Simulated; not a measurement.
# Ionising polonium step by step, Po²¹⁺ to Po⁴¹⁺

One table from this session's results is given with a row withheld; the runs are named, their logs left out.

Method: scalar-relativistic Kohn-Sham, PBE, spin-unpolarised, spherical densities, point nucleus. Code: a radial shooting solver on a logarithmic mesh, Libxc functionals.

**The system**

| Property | Result |
| --- | --- |
| element | polonium (Z = 84) |
| charges | 21 to 41 |
| first configuration | [Kr] 4d10 4f14 5s2 5p1 |
| last configuration | [Kr] 4d7 |

Outer shells as boxes (Hund's rule):

Po²¹⁺
```
[Kr] core
4d [↑↓][↑↓][↑↓][↑↓][↑↓]
4f [↑↓][↑↓][↑↓][↑↓][↑↓][↑↓][↑↓]
5s [↑↓]
5p [↑ ][  ][  ]
```

Po⁴¹⁺
```
[Kr] core
4d [↑↓][↑↓][↑ ][↑ ][↑ ]
```

Set-up of the first run:

Input:

```text
Z 84
configuration [Kr] 4d10 4f14 5s2 5p1
relativity scalar-relativistic
functional pbe,pbe
spin unpolarised
nucleus point
c 137.035999084
```

Steps of the session up to this table: Po²¹⁺, [Kr] 4d10 4f14 5s2 5p1.

One table of the session follows, with a row left open; its other results are not shown here.

It belongs to the step «Po²¹⁺, [Kr] 4d10 4f14 5s2 5p1». From the orbitals of this run (lengths in bohr):

```
level     <r>  outermost maximum (interpolated)  90 % within  nodes
   3p  0.1709                             0.156        0.256      1
   3d  0.1549                             0.127        0.240      0
   4s  0.3683                             0.349        0.527      3
   4p  0.3925                             0.368        0.567      2
   4d       ?                                 ?            ?      ?
   4f  0.4125                             0.330        0.642      0
   5s  0.7425                             0.720         1.04      4
   5p  0.8055                             0.782         1.13      3
```

Q: Estimate the row for 4d from the others.

**Answer.** <r>: 0.4086; outermost maximum (interpolated): 0.373; 90 % within: 0.605; nodes: 1. In the column «<r>» it lies between 4p (0.3925) and 4f (0.4125).

Limits of these values: Spin polarisation and multiplet splitting are left out, so open shells lie too high by an amount that depends on their filling.

Cost: 21 timed runs behind this needed 0.1 to 0.14 s of wall time each (median 0.12 s), on one thread (processor not recorded).
